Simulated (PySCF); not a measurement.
# C₄H₇F₄Si+: runs on many settings, part 2 of 2

PySCF 2.14.0. Atoms count from 0. The steps go on from the part before.

**5. Shielding tensors: BHandHLYP/pcSseg-1**

The job: settings as JSON, then the geometry in Å.

```
{"job": {"kind": "nmr", "xc": "BHandHLYP", "basis": "pcSseg-1", "pop": false, "scf": {"damp": 0.2}}, "charge": 1, "multiplicity": 1}
C     -1.175723    -1.840176     0.096463
Si    -0.622604    -0.076907    -0.204216
C     -1.721715     1.469494     0.096325
F     -1.147035     2.507728    -0.592297
C      1.130334     0.406858    -0.753345
C      2.094537     0.029101     0.370056
F      1.752339     0.646718     1.510639
F      3.345890     0.324351     0.090977
F      2.017513    -1.288254     0.628249
H     -2.192162    -1.897937     0.495545
H     -1.153593    -2.427995    -0.825204
H     -0.510318    -2.347063     0.801204
H     -1.771200     1.773507     1.149995
H     -2.744226     1.356420    -0.281024
H      1.228735     1.485960    -0.936711
H      1.461629    -0.112860    -1.658067
```

Method: GIAO BHandHLYP/pcSseg-1 NMR shielding, non-relativistic, gas phase.

The log of the run:

```text
damping 0.20 in the first 6 cycles
final grid: 140784 points
cycle   1  E = -844.6815128785  dE =  1.530e+00  |g| = 1.070e+00  |ddm| = 3.367e+00
cycle   2  E = -844.8220159300  dE = -1.405e-01  |g| = 7.276e-01  |ddm| = 1.029e+00
cycle   3  E = -844.8661254753  dE = -4.411e-02  |g| = 4.999e-01  |ddm| = 5.866e-01
cycle   4  E = -844.8851564306  dE = -1.903e-02  |g| = 3.483e-01  |ddm| = 3.776e-01
cycle   5  E = -844.8941786681  dE = -9.022e-03  |g| = 2.423e-01  |ddm| = 2.655e-01
cycle   6  E = -844.8919200216  dE =  2.259e-03  |g| = 2.729e-01  |ddm| = 2.286e-01
cycle   7  E = -844.8894563202  dE =  2.464e-03  |g| = 3.042e-01  |ddm| = 2.567e-01
cycle   8  E = -844.9024846007  dE = -1.303e-02  |g| = 2.922e-03  |ddm| = 1.335e-01
cycle   9  E = -844.9024858052  dE = -1.204e-06  |g| = 1.278e-03  |ddm| = 2.081e-03
cycle  10  E = -844.9024860531  dE = -2.479e-07  |g| = 2.208e-04  |ddm| = 6.743e-04
cycle  11  E = -844.9024860614  dE = -8.328e-09  |g| = 5.564e-05  |ddm| = 1.754e-04
cycle  12  E = -844.9024860623  dE = -8.586e-10  |g| = 1.265e-05  |ddm| = 5.817e-05
converged SCF energy = -844.9024860623

GIAO shielding tensors (ppm)
atom      isotropic    diamagn.    paramagn.     s11        s22        s33       span
  0 C      170.469     256.820     -86.351    137.587    182.199    191.621     54.034
  1 Si     -47.297     880.695    -927.993   -254.423   -150.172    262.702    517.125
  2 C       97.802     249.613    -151.811     74.641     80.378    138.388     63.747
  3 F      466.070     472.982      -6.912    416.809    469.876    511.525     94.716
  4 C      148.508     258.253    -109.745    113.171    148.462    183.890     70.718
  5 C       59.722     243.658    -183.936     57.654     59.173     62.339      4.685
  6 F      237.919     477.376    -239.458    150.152    223.845    339.759    189.607
  7 F      248.315     467.568    -219.253    172.566    239.556    332.821    160.255
  8 F      245.507     477.026    -231.518    154.678    239.560    342.284    187.606
  9 H       29.010      28.260       0.750     24.677     26.690     35.664     10.987
 10 H       29.372      28.347       1.025     24.972     26.532     36.613     11.641
 11 H       29.064      29.908      -0.844     24.013     27.891     35.289     11.277
 12 H       25.844      28.168      -2.324     22.888     25.019     29.625      6.737
 13 H       25.821      27.161      -1.340     21.710     25.693     30.060      8.350
 14 H       27.331      29.966      -2.635     23.475     26.690     31.828      8.353
 15 H       28.648      29.633      -0.984     25.553     26.260     34.132      8.579
```

Run time: 30 s. Hardware: 1 thread of Arm Neoverse V1, shared host; peak memory 0.83 GiB.

Shifts follow as δ = σ(reference) − σ, with reference shieldings (ppm) from runs at the same level and on the same kind of geometry: ¹H TMS 31.90, ¹³C TMS 186.6, ²⁹Si TMS 356.3, ¹⁹F CFCl3 198.6. The references are single molecules in the gas phase, so shifts against H2O, NH3, PH3, H3PO4 or CFCl3 are not on the usual liquid scales and can be off by tens of ppm. Atoms listed in one row are averaged.

| atoms | environment | σ (ppm) | δ (ppm) |
| --- | --- | --- | --- |
| C5 | CF3 carbon | 59.7 | 126.9 |
| C2 | sp3 CH2 bonded to F and Si | 97.8 | 88.8 |
| C4 | sp3 CH2 bonded to Si | 148.5 | 38.1 |
| C0 | methyl carbon bonded to Si | 170.5 | 16.1 |
| H12, H13 | hydrogen on an sp3 CH2 bonded to F and Si | 25.83 | 6.06 |
| H14, H15 | hydrogen on an sp3 CH2 bonded to Si | 27.99 | 3.91 |
| H9, H10, H11 | hydrogen on a methyl carbon bonded to Si | 29.15 | 2.75 |
| Si1 | silicon bonded to 3 C | -47.3 | 403.6 |
| F6, F7, F8 | fluorine of a CF3 group | 243.9 | -45.3 |
| F3 | fluorine on an sp3 carbon | 466.1 | -267.5 |

**6. NMR shieldings: PBE0/pcSseg-1**

Settings changed since step 5:

```diff
@@ -1,2 +1,2 @@
-{"job": {"kind": "nmr", "xc": "BHandHLYP", "basis": "pcSseg-1", "pop": false, "scf": {"damp": 0.2}}, "charge": 1, "multiplicity": 1}
+{"job": {"kind": "nmr", "xc": "PBE0", "basis": "pcSseg-1", "pop": true, "scf": {"max_cycle": 5}}, "charge": 1, "multiplicity": 1}
 C     -1.175723    -1.840176     0.096463
```

Method: GIAO PBE0/pcSseg-1 NMR shielding, non-relativistic, gas phase.

The log of the run:

```text
final grid: 140784 points
cycle   1  E = -844.2715934033  dE =  1.397e+00  |g| = 1.033e+00  |ddm| = 3.435e+00
cycle   2  E = -844.1006576543  dE =  1.709e-01  |g| = 1.518e+00  |ddm| = 1.554e+00
cycle   3  E = -844.4680850581  dE = -3.674e-01  |g| = 9.950e-02  |ddm| = 8.716e-01
cycle   4  E = -844.4696243673  dE = -1.539e-03  |g| = 4.480e-02  |ddm| = 1.055e-01
cycle   5  E = -844.4700252662  dE = -4.009e-04  |g| = 7.946e-03  |ddm| = 3.425e-02
SCF not converged, last energy = -844.4700252662
```

It took 8.3 s on 1 thread of Arm Neoverse V1, shared host; peak memory 0.79 GiB.

Why it failed: The cap of 5 cycles ended the SCF at a gradient of 7.9e-03. The remedy is to raise the cap. Numbers printed on the way are no properties of the molecule.

**7. Side by side: spin-spin couplings**

Couplings (Hz), each a mean over the pairs like the one named, with basis size and wall time:

| run | C5–F6 | C2–F3 | F6–F7 | C2–H12 | C4–H14 | C0–H9 | Si1–C2 | functions | time |
| --- | --- | --- | --- | --- | --- | --- | --- | --- | --- |
| KT3/pcSseg-1 | -276.3 | -187.5 | 77.1 | 164.8 | 153.9 | 144.4 | -44.2 | 195 | 60 s |
| PBE0/def2-SVPD | -402.1 | -335.1 | 327.2 | 194.1 | 173.6 | 165.8 | -64.9 | 252 | 2.2 min |

**8. Results**

The summary covers parts 1 to 2.

| quantity | value |
| --- | --- |
| largest coupling of the table (KT3/pcSseg-1) | ¹J(C,F) C5–F6, -276.3 Hz (mean over like pairs) |
| ¹³C shifts against TMS (BHandHLYP/pcSseg-1) | 126.9, 88.8, 38.1, 16.1 ppm |
| ¹H shifts against TMS (BHandHLYP/pcSseg-1, means over atoms taken as alike) | 6.06, 3.91, 2.75 ppm |
| ²⁹Si shifts against TMS (BHandHLYP/pcSseg-1) | 403.6 ppm |
| ¹⁹F shifts against CFCl3 (BHandHLYP/pcSseg-1, means over atoms taken as alike) | -45.3, -267.5 ppm |
| range of J(C5,F6), mean over like pairs | -402.1 to -276.3 Hz |
| property runs in this session | 5, of which 2 failed and 0 gave unsound results |

Single values in the summary come from the first sound run of each kind (KT3/pcSseg-1; BHandHLYP/pcSseg-1), which need not be the best level. In the run at KT3/pcSseg-1, the largest coupling of the table is C5–F6 (mean over like pairs), -276.3 Hz, of which the Fermi-contact term gives -249.0 Hz. Couplings across rotatable bonds belong to this one conformer; where others are populated, the observed values are averages. Density functionals describe couplings to fluorine poorly, F–F couplings above all, so those rows are rough. H12, H13 (mean) (hydrogen on an sp3 CH2 bonded to F and Si) lies farthest downfield among hydrogen, at 6.06 ppm; its carbon carries F, hence the downfield position. At BHandHLYP/pcSseg-1: Shielding is most anisotropic at Si1 (span 517 ppm, paramagnetic term -928 ppm). The coupling C5–F6, as a mean over pairs of its kind, runs from -402.1 Hz (PBE0/def2-SVPD) to -276.3 Hz (KT3/pcSseg-1). Couplings from bases without tight functions are rough.
